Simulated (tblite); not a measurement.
**C5H4O3 (2-furoic acid) at IPEA1-xTB**

What is the electronic atomisation energy of C5H4O3 (2-furoic acid) at IPEA1-xTB? 

The calculation is run with tblite 0.8.0.

18 further runs of the same task are left out: 18 set aside as unsound or not needed.

## 1. The structure to begin with

C5H4O3 has 12 atoms, charge 0, and is taken as a singlet. As SMILES, `O=C(O)c1ccco1`. The coordinates come from a GFN2-xTB relaxation. This is one conformer, not always the lowest.

Bond lengths: O1–C2 1.207 Å, C2–O3 1.340 Å, C2–C4 1.460 Å, C4–C5 1.376 Å, C5–C6 1.407 Å, C6–C7 1.367 Å, C4–O8 1.351 Å, C7–O8 1.332 Å, O3–H9 0.970 Å, C5–H10 1.070 Å, C6–H11 1.070 Å, C7–H12 1.073 Å. Some angles: O1–C2–O3 122.9°, O1–C2–C4 124.2°, O3–C2–C4 112.9°, C2–C4–C5 129.2°, C2–C4–O8 120.9°, C5–C4–O8 109.9°, C4–C5–C6 106.0°, C5–C6–C7 105.8°, C6–C7–O8 111.2°, C4–O8–C7 107.1°.

## 2. Energy and gradient at IPEA1-xTB

job.py

```python
import json
import numpy as np
from tblite.interface import Calculator

symbols = ["O", "C", "O", "C", "C", "C", "C", "O", "H", "H", "H", "H"]
numbers = np.array([8, 6, 8, 6, 6, 6, 6, 8, 1, 1, 1, 1])
positions = np.array([  # bohr
    [4.535399, -0.730058, 1.960383],
    [2.289233, -0.599535, 2.329428],
    [1.250659, -0.902061, 4.619058],
    [0.421069, -0.100004, 0.361939],
    [0.781118, 0.309726, -2.180914],
    [-1.639829, 0.695929, -3.210475],
    [-3.286309, 0.491707, -1.230760],
    [-2.067134, 0.017045, 0.918917],
    [2.561316, -1.226035, 5.858038],
    [2.561014, 0.324466, -3.140536],
    [-2.101092, 1.070889, -5.143778],
    [-5.305425, 0.647987, -1.141300],
])

tb = Calculator("IPEA1-xTB", numbers, positions, charge=0, uhf=0)
tb.set("verbosity", 0)
tb.set("accuracy", 0.1)
tb.add("spin-polarization", 1.0)
sp = tb.singlepoint()

print(f"Energy: {sp.get('energy') * 627.5095:.8f} kcal/mol")
eps = np.atleast_2d(sp.get("orbital-energies")) * 27.211386
occ = np.atleast_2d(sp.get("orbital-occupations"))
filled = occ.sum(axis=0) if eps.shape[0] == 1 else occ[0]
homo = np.nonzero(filled > 0.5)[0].max()
print(f"HOMO {eps[0, homo]:.4f} eV")
if homo + 1 < eps.shape[1]:
    print(f"LUMO {eps[0, homo + 1]:.4f} eV, gap {eps[0, homo + 1] - eps[0, homo]:.4f} eV")
mu = sp.get("dipole") * 2.541746
print(f"Dipole moment: {np.linalg.norm(mu):.4f} D, components " + " ".join(f"{c:.4f}" for c in mu))
q = sp.get("charges")
g = sp.get("gradient")
print("atom     charge      dE/dx        dE/dy        dE/dz   (Eh/bohr)")
for i, s in enumerate(symbols):
    print(f"{s:<2}{i + 1:<3} {q[i]:9.4f} {g[i, 0]:12.7f} {g[i, 1]:12.7f} {g[i, 2]:12.7f}")
print(f"gradient norm {np.linalg.norm(g):.6f} Eh/bohr")
out = {k: np.asarray(sp.get(k)).tolist() for k in ("energy", "gradient", "charges", "dipole", "orbital-energies", "orbital-occupations")}
out.update(symbols=symbols, positions=(positions * 0.529177210903).tolist())
json.dump(out, open("results.json", "w"))
```

Command:

```sh
python job.py
```

Standard output:

```text
Energy: -17876.41403625 kcal/mol
HOMO -11.7015 eV
LUMO -7.0595 eV, gap 4.6420 eV
Dipole moment: 2.4697 D, components -2.3291 0.3333 -0.7507
atom     charge      dE/dx        dE/dy        dE/dz   (Eh/bohr)
O 1     -0.3304   -0.0043448   -0.0004984    0.0051796
C 2      0.2396    0.0085073    0.0017227   -0.0147474
O 3     -0.2754   -0.0032145   -0.0024108    0.0156655
C 4      0.0791    0.0025410    0.0004540   -0.0041740
C 5     -0.0286    0.0042182    0.0001071   -0.0031545
C 6     -0.0462   -0.0040203    0.0006521   -0.0009320
C 7      0.0587   -0.0014304    0.0002186   -0.0018414
O 8     -0.1486   -0.0064764    0.0006073    0.0008788
H 9      0.2544    0.0031162   -0.0001520   -0.0005129
H 10     0.0622   -0.0026223   -0.0000943    0.0019048
H 11     0.0533    0.0008536   -0.0006145    0.0032697
H 12     0.0819    0.0028723    0.0000083   -0.0015360
gradient norm 0.027588 Eh/bohr
```

It took 0.51 s on 1 thread of Intel Xeon at 2.50GHz (Skylake/Cascade Lake), shared host.

## 3. The C atom: a single-point energy at IPEA1-xTB

geom.xyz

```xyz
1

C      0.000000     0.000000     0.000000
```

script.py

```python
# IPEA1-xTB single point with ASE
import json
import numpy as np
from ase.io import read
from tblite.ase import TBLite
from ase.units import kcal, mol as mol_
from ase.units import Debye

mol = read("geom.xyz")
start = mol.get_positions()

mol.calc = TBLite(
    method="IPEA1-xTB",
    multiplicity=3,
    accuracy=0.1,
    spin_polarization=1.0,
    verbosity=0,
)
print(f"E: {mol.get_potential_energy() / (kcal / mol_):.6f} kcal/mol")
print(f"Dipole: {np.linalg.norm(mol.get_dipole_moment()) / Debye:.4f} D")
print("Charges:", np.round(mol.get_charges(), 4))
json.dump(dict(energy=mol.get_potential_energy(), forces=mol.get_forces().tolist(), dipole=mol.get_dipole_moment().tolist(), charges=mol.get_charges().tolist(),
               symbols=mol.get_chemical_symbols(), start=start.tolist(), final=mol.positions.tolist()), open("results.json", "w"))
```

Run the same way, it converges to -1.93940 Eh (log not shown).

## 4. The H atom: a single-point energy at IPEA1-xTB

calc.py

```python
# IPEA1-xTB single point
import json
import numpy as np
from tblite.interface import Calculator

symbols = ["H"]
numbers = np.array([1])
positions = np.array([
    [0.000000, 0.000000, 0.000000],
]) / 0.529177210903

calc = Calculator("IPEA1-xTB", numbers, positions, charge=0, uhf=1)
calc.set("accuracy", 0.1)
calc.add("spin-polarization", 1.0)
res = calc.singlepoint()

print(f"Total energy: {res.get('energy') * 27.211386:.8f} eV")
eps = np.atleast_2d(res.get("orbital-energies")) * 27.211386
occ = np.atleast_2d(res.get("orbital-occupations"))
filled = occ.sum(axis=0) if eps.shape[0] == 1 else occ[0]
homo = np.nonzero(filled > 0.5)[0].max()
print("  MO   occupation   energy/eV")
for i in range(max(0, homo - 4), min(eps.shape[1], homo + 5)):
    print(f"{i + 1:4d} {filled[i]:10.4f} {eps[0, i]:12.4f}")
mu = res.get("dipole") * 2.541746
print(f"Dipole moment: {np.linalg.norm(mu):.4f} D, components " + " ".join(f"{c:.4f}" for c in mu))
q = res.get("charges")
print("Charges:", " ".join(f"{s}{i + 1}={c:+.4f}" for i, (s, c) in enumerate(zip(symbols, q))))
out = {k: np.asarray(res.get(k)).tolist() for k in ("energy", "gradient", "charges", "dipole", "orbital-energies", "orbital-occupations")}
out.update(symbols=symbols, positions=(positions * 0.529177210903).tolist())
json.dump(out, open("results.json", "w"))
```

Run the same way, it converges to -0.42249 Eh (log not shown).

## 5. The O atom: a single-point energy at IPEA1-xTB

molecule.xyz

```xyz
1

O      0.000000     0.000000     0.000000
```

script.py

```python
# IPEA1-xTB single point with ASE
import json
import numpy as np
from ase.io import read
from tblite.ase import TBLite
from ase.units import kJ, mol as mol_
from ase.units import Debye

system = read("molecule.xyz")
start = system.get_positions()

system.calc = TBLite(
    method="IPEA1-xTB",
    charge=0,
    multiplicity=3,
    accuracy=0.1,
    spin_polarization=1.0,
    verbosity=0,
)
print(f"Energy: {system.get_potential_energy() / (kJ / mol_):.6f} kJ/mol")
print(f"Dipole: {np.linalg.norm(system.get_dipole_moment()) / Debye:.4f} D")
print("Charges:", np.round(system.get_charges(), 4))
json.dump(dict(energy=system.get_potential_energy(), forces=system.get_forces().tolist(), dipole=system.get_dipole_moment().tolist(), charges=system.get_charges().tolist(),
               symbols=system.get_chemical_symbols(), start=start.tolist(), final=system.positions.tolist()), open("results.json", "w"))
```

Run the same way, it converges to -4.37365 Eh (log not shown).

## 6. Outcome

At IPEA1-xTB:

```
                                     quantity         value
                       molecule: total energy  -28.48788 Eh
                      molecule: dipole moment        2.47 D
                        molecule: HOMO energy     -11.70 eV
                        molecule: LUMO energy      -7.06 eV
                      molecule: HOMO–LUMO gap       4.64 eV
           molecule: largest force on an atom    0.880 eV/Å
                         C atom: total energy   -1.93940 Eh
                        C atom: dipole moment        0.00 D
             C atom: largest force on an atom    0.000 eV/Å
                         H atom: total energy   -0.42249 Eh
                        H atom: dipole moment        0.00 D
H atom: HOMO energy (as the program lists it)     -12.47 eV
             H atom: largest force on an atom    0.000 eV/Å
                         O atom: total energy   -4.37365 Eh
                        O atom: dipole moment        0.00 D
             O atom: largest force on an atom    0.000 eV/Å
                electronic atomisation energy    108.300 eV
```

In words: Taking the molecule apart into free atoms costs 108.30 eV (2497 kcal/mol), before zero-point energy and without spin-orbit coupling. The largest force (molecule) is 0.88 eV/Å: the shape isn't a stationary point for this species at this level. Tight-binding and semi-empirical models aren't fitted to free atoms, so this value can be far from the true one. Mulliken charges (molecule) run from -0.33 on O1 to +0.25 on H9.
